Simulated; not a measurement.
# A workflow on C8H6BF3Se (SMILES CC#CB1C=CC=C(C(F)(F)F)[Se]1)

We compute a geometry optimisation (singlet C8H6BF3Se, HF/STO-3G), then vibrational wavenumbers (singlet C8H6BF3Se, HF/STO-3G), then the energy (doublet C8H6BF3Se+, UHF/STO-3G), then a structure relaxation (doublet C8H6BF3Se+, UHF/STO-3G), then a geometry optimisation (singlet C8H6BF3Se, HF/3-21G), then vibrational wavenumbers (singlet C8H6BF3Se, HF/3-21G) of C8H6BF3Se and its partners. 

The calculation is run with an electronic-structure code.

### Step 1. The molecule

C8H6BF3Se has 19 atoms, charge 0, and is taken as a singlet. As SMILES, `CC#CB1C=CC=C(C(F)(F)F)[Se]1`. The shape comes from GFN2-xTB, which is rough for such elements, and wasn't checked as a minimum. The run starts from this shape.

Some bond lengths: C1–C2 1.443 Å, C2–C3 1.209 Å, C3–B4 1.501 Å, B4–C5 1.523 Å, C5–C6 1.360 Å, C6–C7 1.419 Å, C7–C8 1.357 Å, C8–C9 1.497 Å, C9–F10 1.342 Å, C9–F11 1.348 Å, C9–F12 1.342 Å, B4–Se13 1.927 Å, C8–Se13 1.864 Å, C1–H14 1.090 Å, C1–H15 1.090 Å, C1–H16 1.090 Å. Some angles: C1–C2–C3 179.8°, C2–C3–B4 179.1°, C3–B4–C5 122.2°, C3–B4–Se13 118.5°, C5–B4–Se13 119.3°, B4–C5–C6 125.5°, C5–C6–C7 125.0°, C6–C7–C8 125.4°, C7–C8–C9 118.9°, C7–C8–Se13 126.5°.

### Step 2. A geometry optimisation at HF/STO-3G (run 1)

Input file job.yaml:

```yaml
crystal:
  periodic: [false, false, false]
  atoms:
    - {symbol: C, position_ang: [-4.691370, 0.539980, 0.007390]}
    - {symbol: C, position_ang: [-3.265670, 0.318170, -0.005360]}
    - {symbol: C, position_ang: [-2.071410, 0.132400, -0.011400]}
    - {symbol: B, position_ang: [-0.592080, -0.120970, -0.016380]}
    - {symbol: C, position_ang: [-0.009070, -1.527790, -0.007130]}
    - {symbol: C, position_ang: [1.316260, -1.833670, -0.003080]}
    - {symbol: C, position_ang: [2.371230, -0.884390, -0.009600]}
    - {symbol: C, position_ang: [2.215590, 0.463920, -0.031270]}
    - {symbol: C, position_ang: [3.433200, 1.334320, 0.000980]}
    - {symbol: F, position_ang: [4.453100, 0.840000, -0.718430]}
    - {symbol: F, position_ang: [3.908390, 1.497310, 1.251970]}
    - {symbol: F, position_ang: [3.194080, 2.567540, -0.470330]}
    - {symbol: Se, position_ang: [0.600050, 1.392940, -0.033100]}
    - {symbol: H, position_ang: [-4.930800, 1.477850, -0.493630]}
    - {symbol: H, position_ang: [-5.044170, 0.591640, 1.037610]}
    - {symbol: H, position_ang: [-5.204180, -0.277700, -0.499210]}
    - {symbol: H, position_ang: [-0.692390, -2.369090, -0.000920]}
    - {symbol: H, position_ang: [1.626540, -2.871230, 0.006930]}
    - {symbol: H, position_ang: [3.382720, -1.271230, -0.005040]}
basis:
  gaussian:
    orbitals: STO-3G
hamiltonian:
  xc: hf
relax:
  f_tol: 0.002
output: {orbitals: {seedname: orbitals}}
```

On the command line:

```
dft run job.yaml --threads 8 --pin off --max-ram 17400MiB --events-out events.jsonl --progress --plain --runs-dir runs
```

The log of the run:

```text
Warning: RAYON_NUM_THREADS=8 ignored (pool sized by the plan → 8); use --threads N
The last accepted step is kept in runs//last_step.txt (removed where the run ends without a failure and the disk answers)
[... 217 lines left out ...]
Total energy: -81491.81094009 eV, -2994.7688149151 hartree
[... 19 lines left out ...]
Dipole moment:    -0.260737    -0.414330    -0.022744 e Å
```

Run time: 26 s. Hardware: 8 threads of Intel Xeon 6975P-C (Granite Rapids), shared host; peak memory 0.29 GiB.

The path in brief:

| step | energy from the first frame kept (eV) | largest force (eV/Å) |
| --- | --- | --- |
| 1 | 0.0000 | 5.9362 |
| 3 | -0.3830 | 0.2798 |
| 5 | -0.3859 | 0.0555 |
| 7 | -0.3884 | 0.1565 |
| 9 | -0.3908 | 0.1510 |
| 11 | -0.3941 | 0.0359 |
| 13 | -0.3966 | 0.1112 |
| 15 | -0.3978 | 0.1607 |
| 17 | -0.3997 | 0.0672 |
| 19 | -0.4006 | 0.1012 |
| 21 | -0.4020 | 0.0835 |
| 23 | -0.4024 | 0.0183 |
| 25 | -0.4026 | 0.0508 |
| 27 | -0.4027 | 0.0192 |
| 29 | -0.4027 | 0.0083 |
| 31 | -0.4027 | 0.0022 |
| 33 | -0.4027 | 0.0017 |

After the run. Some bond lengths: C1–C2 1.483 Å, C2–C3 1.180 Å, C3–B4 1.515 Å, B4–C5 1.525 Å, C5–C6 1.339 Å, C6–C7 1.463 Å, C7–C8 1.329 Å, C8–C9 1.560 Å, C9–F10 1.372 Å, C9–F11 1.375 Å, C9–F12 1.375 Å, B4–Se13 1.909 Å, C8–Se13 1.869 Å, C1–H14 1.089 Å, C1–H15 1.089 Å, C1–H16 1.089 Å. Some angles: C1–C2–C3 179.8°, C2–C3–B4 179.6°, C3–B4–C5 122.2°, C3–B4–Se13 118.5°, C5–B4–Se13 119.3°, B4–C5–C6 124.9°, C5–C6–C7 125.5°, C6–C7–C8 125.3°, C7–C8–C9 119.6°, C7–C8–Se13 125.4°.

### Step 3. The harmonic vibrations at HF/STO-3G (run 2)

Input file input.yaml:

```yaml
crystal:
  periodic: [false, false, false]
  atoms:
    - {symbol: C, position_ang: [-4.714443, 0.545936, 0.079610]}
    - {symbol: C, position_ang: [-3.251425, 0.302579, 0.046985]}
    - {symbol: C, position_ang: [-2.087542, 0.110791, 0.023801]}
    - {symbol: B, position_ang: [-0.595259, -0.146825, -0.006565]}
    - {symbol: C, position_ang: [-0.015453, -1.553837, -0.108064]}
    - {symbol: C, position_ang: [1.291494, -1.843805, -0.139089]}
    - {symbol: C, position_ang: [2.380522, -0.868114, -0.081329]}
    - {symbol: C, position_ang: [2.228516, 0.449411, 0.010525]}
    - {symbol: C, position_ang: [3.488232, 1.368138, 0.062945]}
    - {symbol: F, position_ang: [4.647821, 0.637027, 0.003131]}
    - {symbol: F, position_ang: [3.515943, 2.103402, 1.224471]}
    - {symbol: F, position_ang: [3.497427, 2.255008, -0.987724]}
    - {symbol: Se, position_ang: [0.590196, 1.346496, 0.086053]}
    - {symbol: H, position_ang: [-4.962291, 1.473066, -0.434296]}
    - {symbol: H, position_ang: [-5.059127, 0.624438, 1.109414]}
    - {symbol: H, position_ang: [-5.253798, -0.268973, -0.399989]}
    - {symbol: H, position_ang: [-0.701912, -2.390313, -0.159728]}
    - {symbol: H, position_ang: [1.612627, -2.878748, -0.212905]}
    - {symbol: H, position_ang: [3.388493, -1.265677, -0.117247]}
basis:
  gaussian:
    orbitals: STO-3G
hamiltonian:
  xc: hf
phonons:
  temperatures: {t_min: 298.15, t_max: 298.15, t_step: 1}
```

On the command line:

```
dft run input.yaml --threads 8 --pin off --max-ram 17400MiB --events-out events.jsonl --progress --plain --runs-dir runs
```

The log of the run:

```text
Warning: RAYON_NUM_THREADS=8 ignored (pool sized by the plan → 8); use --threads N
[... 609 lines left out ...]
Total energy: -81491.81088667 eV, -2994.7688129518 hartree
[... 19 lines left out ...]
Dipole moment:    -0.260735    -0.414330    -0.022745 e Å
Vibrations: 1.26 19.49 45.16 66.36 121.63 153.10 196.70 246.53 275.64 301.62 347.95 387.25 413.12 475.46 483.13 535.23 554.91 596.30 623.01 683.30 720.21 732.20 848.45 926.54 1001.38 1091.45 1113.98 1170.56 1241.24 1253.21 1255.25 1258.84 1373.88 1414.04 1435.08 1496.59 1502.67 1562.48 1681.07 1710.33 1799.51 1803.31 1839.63 1980.58 2757.51 3556.83 3689.92 3708.81 3715.21 3728.25 3730.40 cm⁻¹, zero-point energy 3.944346 eV
```

Run time: 59 s. Hardware: 8 threads of Intel Xeon 6975P-C (Granite Rapids), shared host; peak memory 0.29 GiB.

### Step 4. The doublet cation: the energy at UHF/STO-3G (run 3)

Input file input.yaml:

```yaml
crystal:
  periodic: [false, false, false]
  atoms:
    - symbol: C
      position_ang: [-4.714443, 0.545936, 0.079610]
    - symbol: C
      position_ang: [-3.251425, 0.302579, 0.046985]
    - symbol: C
      position_ang: [-2.087542, 0.110791, 0.023801]
    - symbol: B
      position_ang: [-0.595259, -0.146825, -0.006565]
    - symbol: C
      position_ang: [-0.015453, -1.553837, -0.108064]
    - symbol: C
      position_ang: [1.291494, -1.843805, -0.139089]
    - symbol: C
      position_ang: [2.380522, -0.868114, -0.081329]
    - symbol: C
      position_ang: [2.228516, 0.449411, 0.010525]
    - symbol: C
      position_ang: [3.488232, 1.368138, 0.062945]
    - symbol: F
      position_ang: [4.647821, 0.637027, 0.003131]
    - symbol: F
      position_ang: [3.515943, 2.103402, 1.224471]
    - symbol: F
      position_ang: [3.497427, 2.255008, -0.987724]
    - symbol: Se
      position_ang: [0.590196, 1.346496, 0.086053]
    - symbol: H
      position_ang: [-4.962291, 1.473066, -0.434296]
    - symbol: H
      position_ang: [-5.059127, 0.624438, 1.109414]
    - symbol: H
      position_ang: [-5.253798, -0.268973, -0.399989]
    - symbol: H
      position_ang: [-0.701912, -2.390313, -0.159728]
    - symbol: H
      position_ang: [1.612627, -2.878748, -0.212905]
    - symbol: H
      position_ang: [3.388493, -1.265677, -0.117247]
basis:
  gaussian:
    orbitals: STO-3G
total_charge: 1
hamiltonian:
  xc: hf
magnetization:
  spin_polarized: true
  initial_magnetization: 1
```

On the command line:

```
dft run input.yaml --threads 8 --pin off --max-ram 17400MiB --events-out events.jsonl --progress --plain --runs-dir runs
```

The log of the run:

```text
Warning: RAYON_NUM_THREADS=8 ignored (pool sized by the plan → 8); use --threads N
Functional definition: HF
  name "HF"
  exchange = exact_x
  correlation = 0
1126 factors; integrals over basis functions are off by at most 8.3e-5 eV
mean field evaluation 1: about -81475.6837 eV, gradient 3.5e1 eV
mean field evaluation 2: about -81476.1113 eV, gradient 3.5e1 eV
mean field evaluation 4: about -81485.0406 eV, gradient 4.4e0 eV
mean field evaluation 8: about -81485.4421 eV, gradient 9.6e-1 eV
mean field evaluation 16: about -81485.7968 eV, gradient 8.0e-4 eV
mean field evaluation 32: about -81483.0493 eV, gradient 1.4e1 eV
mean field evaluation 64: about -81483.6905 eV, gradient 7.9e0 eV
mean field evaluation 96: about -81484.5571 eV, gradient 1.0e-1 eV
mean field evaluation 128: about -81484.6796 eV, gradient 3.1e-1 eV
mean field -81485.79677427 eV, -2994.5477983978 hartree, gradient 2.4e-5 eV, S^2 1.395312; 4 other end points of the search recorded, 0 dependent functions left out
reference -81485.79677427 eV, -2994.5477983978 hartree; 60, 59 occupied and 24, 25 virtual orbitals, 1126 factors
Total energy: -81485.79677427 eV, -2994.5477983978 hartree
```

Run time: 4.8 s. Hardware: 8 threads of Intel Xeon 6975P-C (Granite Rapids), shared host; peak memory 0.42 GiB.

### Step 5. The doublet cation: a structure relaxation at UHF/STO-3G (run 4)

Input file in.yaml:

```yaml
crystal:
  periodic: [false, false, false]
  atoms:
    - {symbol: C, position_ang: [-4.714443, 0.545936, 0.079610]}
    - {symbol: C, position_ang: [-3.251425, 0.302579, 0.046985]}
    - {symbol: C, position_ang: [-2.087542, 0.110791, 0.023801]}
    - {symbol: B, position_ang: [-0.595259, -0.146825, -0.006565]}
    - {symbol: C, position_ang: [-0.015453, -1.553837, -0.108064]}
    - {symbol: C, position_ang: [1.291494, -1.843805, -0.139089]}
    - {symbol: C, position_ang: [2.380522, -0.868114, -0.081329]}
    - {symbol: C, position_ang: [2.228516, 0.449411, 0.010525]}
    - {symbol: C, position_ang: [3.488232, 1.368138, 0.062945]}
    - {symbol: F, position_ang: [4.647821, 0.637027, 0.003131]}
    - {symbol: F, position_ang: [3.515943, 2.103402, 1.224471]}
    - {symbol: F, position_ang: [3.497427, 2.255008, -0.987724]}
    - {symbol: Se, position_ang: [0.590196, 1.346496, 0.086053]}
    - {symbol: H, position_ang: [-4.962291, 1.473066, -0.434296]}
    - {symbol: H, position_ang: [-5.059127, 0.624438, 1.109414]}
    - {symbol: H, position_ang: [-5.253798, -0.268973, -0.399989]}
    - {symbol: H, position_ang: [-0.701912, -2.390313, -0.159728]}
    - {symbol: H, position_ang: [1.612627, -2.878748, -0.212905]}
    - {symbol: H, position_ang: [3.388493, -1.265677, -0.117247]}
basis:
  gaussian: {orbitals: STO-3G}
total_charge: 1
magnetization: {spin_polarized: true, initial_magnetization: 1}
hamiltonian: {xc: hf}
relax: {}
```

On the command line:

```
dft run in.yaml --threads 8 --pin off --max-ram 17400MiB --events-out events.jsonl --progress --plain --runs-dir runs
```

The log of the run (excerpt; [...] marks lines left out):

```text
Warning: RAYON_NUM_THREADS=8 ignored (pool sized by the plan → 8); use --threads N
[... 1 set-up line as earlier in the session ...]
[... 62 lines left out ...]
Total energy: -81486.39219114 eV, -2994.5696795641 hartree
[... 19 lines left out ...]
Dipole moment:    -1.062204    -0.628909    -0.027455 e Å
```

It took 21 s on 8 threads of Intel Xeon 6975P-C (Granite Rapids), shared host; peak memory 0.46 GiB.

Step by step:

| step | energy from the first frame kept (eV) | largest force (eV/Å) |
| --- | --- | --- |
| 1 | 0.0000 | 4.4821 |
| 2 | -0.5055 | 1.6824 |
| 3 | -0.5896 | 0.3390 |
| 4 | -0.5938 | 0.1412 |
| 5 | -0.5940 | 0.0652 |
| 6 | -0.5943 | 0.0350 |
| 7 | -0.5943 | 0.0087 |

After the run. Some bond lengths: C1–C2 1.486 Å, C2–C3 1.200 Å, C3–B4 1.462 Å, B4–C5 1.521 Å, C5–C6 1.408 Å, C6–C7 1.437 Å, C7–C8 1.411 Å, C8–C9 1.580 Å, C9–F10 1.365 Å, C9–F11 1.371 Å, C9–F12 1.371 Å, B4–Se13 2.074 Å, C8–Se13 1.834 Å, C1–H14 1.089 Å, C1–H15 1.090 Å, C1–H16 1.089 Å. Some angles: C1–C2–C3 179.8°, C2–C3–B4 178.5°, C3–B4–C5 129.0°, C3–B4–Se13 115.2°, C5–B4–Se13 115.8°, B4–C5–C6 126.2°, C5–C6–C7 125.7°, C6–C7–C8 127.1°, C7–C8–C9 119.4°, C7–C8–Se13 124.4°.

### Step 6. A structure relaxation at HF/3-21G (run 5)

Changes to job.yaml since step 2:

```diff
@@ -23,8 +23,5 @@
 basis:
-  gaussian:
-    orbitals: STO-3G
-hamiltonian:
-  xc: hf
-relax:
-  f_tol: 0.002
+  gaussian: {orbitals: 3-21G.json}
+hamiltonian: {xc: hf}
+relax: {f_tol: 0.002}
 output: {orbitals: {seedname: orbitals}}
```

The basis set 3-21G is read from a file made from the Basis Set Exchange's data (not shown).

On the command line:

```
dft run job.yaml --threads 8 --pin off --max-ram 17400MiB --events-out events.jsonl --progress --plain --runs-dir runs
```

The log of the run (excerpt; [...] marks lines left out):

```text
Warning: RAYON_NUM_THREADS=8 ignored (pool sized by the plan → 8); use --threads N
[... 1 set-up line as earlier in the session ...]
[... 169 lines left out ...]
Total energy: -82028.62204124 eV, -3014.4962590185 hartree
[... 19 lines left out ...]
Dipole moment:    -0.700748    -0.633204    -0.033592 e Å
```

Wall time 26 s (8 threads of Intel Xeon 6975P-C (Granite Rapids), shared host); peak memory 0.6 GiB.

Steps, from the record of the run:

| step | energy from the first frame kept (eV) | largest force (eV/Å) |
| --- | --- | --- |
| 1 | 0.0000 | 2.1945 |
| 2 | -0.1011 | 0.6347 |
| 3 | -0.1149 | 0.1765 |
| 4 | -0.1186 | 0.1018 |
| 5 | -0.1215 | 0.2425 |
| 6 | -0.1290 | 0.2020 |
| 7 | -0.1351 | 0.4095 |
| 8 | -0.1423 | 0.1098 |
| 9 | -0.1456 | 0.1905 |
| 10 | -0.1449 | 0.4322 |
| 11 | -0.1488 | 0.0569 |
| 12 | -0.1495 | 0.2710 |
| 13 | -0.1501 | 0.1431 |
| 14 | -0.1522 | 0.0144 |
| 15 | -0.1490 | 0.3765 |
| 16 | -0.1523 | 0.0046 |
| 17 | -0.1527 | 0.0528 |
| 18 | -0.1528 | 0.0343 |
| 19 | -0.1530 | 0.0271 |
| 20 | -0.1529 | 0.0494 |
| 21 | -0.1530 | 0.0087 |
| 22 | -0.1530 | 0.0108 |
| 23 | -0.1530 | 0.0031 |
| 24 | -0.1530 | 0.0021 |
| 25 | -0.1530 | 0.0016 |

After the run. Some bond lengths: C1–C2 1.464 Å, C2–C3 1.197 Å, C3–B4 1.512 Å, B4–C5 1.528 Å, C5–C6 1.343 Å, C6–C7 1.444 Å, C7–C8 1.325 Å, C8–C9 1.486 Å, C9–F10 1.351 Å, C9–F11 1.352 Å, C9–F12 1.352 Å, B4–Se13 1.962 Å, C8–Se13 1.888 Å, C1–H14 1.084 Å, C1–H15 1.085 Å, C1–H16 1.084 Å. Some angles: C1–C2–C3 179.8°, C2–C3–B4 179.3°, C3–B4–C5 124.1°, C3–B4–Se13 117.2°, C5–B4–Se13 118.6°, B4–C5–C6 124.9°, C5–C6–C7 126.3°, C6–C7–C8 126.0°, C7–C8–C9 119.6°, C7–C8–Se13 125.8°.

### Step 7. Vibrational wavenumbers at HF/3-21G (run 6)

Input file job.yaml:

```yaml
crystal:
  periodic: [false, false, false]
  atoms:
    - {symbol: C, position_ang: [-4.707145, 0.571291, 0.077556]}
    - {symbol: C, position_ang: [-3.268645, 0.303301, 0.044679]}
    - {symbol: C, position_ang: [-2.093460, 0.079464, 0.019464]}
    - {symbol: B, position_ang: [-0.605526, -0.186591, -0.010195]}
    - {symbol: C, position_ang: [0.014952, -1.579322, -0.110549]}
    - {symbol: C, position_ang: [1.333386, -1.834081, -0.137862]}
    - {symbol: C, position_ang: [2.393550, -0.856149, -0.078679]}
    - {symbol: C, position_ang: [2.237585, 0.456616, 0.012540]}
    - {symbol: C, position_ang: [3.434093, 1.335606, 0.064076]}
    - {symbol: F, position_ang: [4.587677, 0.635427, 0.007242]}
    - {symbol: F, position_ang: [3.467047, 2.071348, 1.197410]}
    - {symbol: F, position_ang: [3.450846, 2.219700, -0.958136]}
    - {symbol: Se, position_ang: [0.586012, 1.369010, 0.087446]}
    - {symbol: H, position_ang: [-4.936380, 1.483933, -0.460677]}
    - {symbol: H, position_ang: [-5.040204, 0.687580, 1.103213]}
    - {symbol: H, position_ang: [-5.259490, -0.245889, -0.371798]}
    - {symbol: H, position_ang: [-0.653535, -2.421811, -0.163394]}
    - {symbol: H, position_ang: [1.665048, -2.853400, -0.210301]}
    - {symbol: H, position_ang: [3.394210, -1.236033, -0.112034]}
basis:
  gaussian:
    orbitals: 3-21G.json
hamiltonian:
  xc: hf
phonons:
  temperatures: {t_min: 298.15, t_max: 298.15, t_step: 1}
```

The basis set 3-21G is read from a file made from the Basis Set Exchange's data (not shown).

On the command line:

```
dft run job.yaml --threads 8 --pin off --max-ram 17400MiB --events-out events.jsonl --progress --plain --runs-dir runs
```

The log of the run:

```text
Warning: RAYON_NUM_THREADS=8 ignored (pool sized by the plan → 8); use --threads N
[... 615 lines left out ...]
Total energy: -82028.62205314 eV, -3014.4962594559 hartree
[... 19 lines left out ...]
Dipole moment:    -0.700746    -0.633207    -0.033593 e Å
Vibrations: 2.24 24.31 44.81 64.47 127.02 175.04 196.04 244.56 289.27 290.48 363.27 391.91 422.75 450.48 512.06 528.18 580.66 598.67 618.87 703.79 721.89 741.94 801.45 907.11 913.06 1033.38 1120.13 1138.23 1157.91 1201.13 1203.18 1217.35 1284.05 1367.06 1377.26 1398.51 1418.93 1528.54 1585.70 1601.64 1648.99 1652.91 1710.46 1836.52 2496.35 3200.23 3259.70 3264.10 3314.08 3342.25 3389.24 cm⁻¹, zero-point energy 3.686183 eV
```

Wall time 87 s (8 threads of Intel Xeon 6975P-C (Granite Rapids), shared host); peak memory 0.6 GiB.

### Step 8. What came out

| quantity | value |
| --- | --- |
| run 1, HF/STO-3G: total energy at the end | -2994.76881 Eh |
| run 1, HF/STO-3G: dipole moment | 2.35 D |
| run 1, HF/STO-3G: HOMO energy | -7.24 eV |
| run 1, HF/STO-3G: LUMO energy | 4.44 eV |
| run 1, HF/STO-3G: HOMO–LUMO gap | 11.69 eV |
| run 2, HF/STO-3G: largest force on an atom | 0.002 eV/Å |
| run 2, HF/STO-3G: lowest harmonic wavenumber | 1 cm⁻¹ |
| run 2, HF/STO-3G: highest harmonic wavenumber | 3730 cm⁻¹ |
| run 2, HF/STO-3G: zero-point energy | 380.6 kJ/mol |
| doublet cation, run 3: total energy | -2994.54780 Eh |
| doublet cation, run 3: ⟨S²⟩ | 1.395 |
| doublet cation, run 4: total energy at the end | -2994.56968 Eh |
| doublet cation, run 4: ⟨S²⟩ | 1.625 |
| run 5, HF/3-21G: total energy at the end | -3014.49626 Eh |
| run 5, HF/3-21G: dipole moment | 4.54 D |
| run 5, HF/3-21G: HOMO energy | -9.08 eV |
| run 5, HF/3-21G: LUMO energy | 1.11 eV |
| run 5, HF/3-21G: HOMO–LUMO gap | 10.19 eV |
| run 6, HF/3-21G: largest force on an atom | 0.002 eV/Å |
| run 6, HF/3-21G: lowest harmonic wavenumber | 2 cm⁻¹ |
| run 6, HF/3-21G: highest harmonic wavenumber | 3389 cm⁻¹ |
| run 6, HF/3-21G: zero-point energy | 355.7 kJ/mol |
| vertical ionisation energy (to the doublet cation) | 6.014 eV |
| adiabatic ionisation energy (to the doublet cation, no zero-point term) | 5.419 eV |

Removing an electron at fixed nuclei costs 6.01 eV (580 kJ/mol). The adiabatic ionisation energy (to the doublet cation, no zero-point term) is 5.42 eV (523 kJ/mol). The optimisation (run 1, HF/STO-3G) took 32 steps and changed the energy by -0.403 eV. All 51 modes are real, though the softest (1 cm⁻¹) is within numerical noise. ⟨S²⟩ (doublet cation, run 3) is 1.40 where a pure doublet has 0.75: the reference is spin-contaminated. ⟨S²⟩ (doublet cation, run 4) is 1.62 where a pure doublet has 0.75: the reference is spin-contaminated.
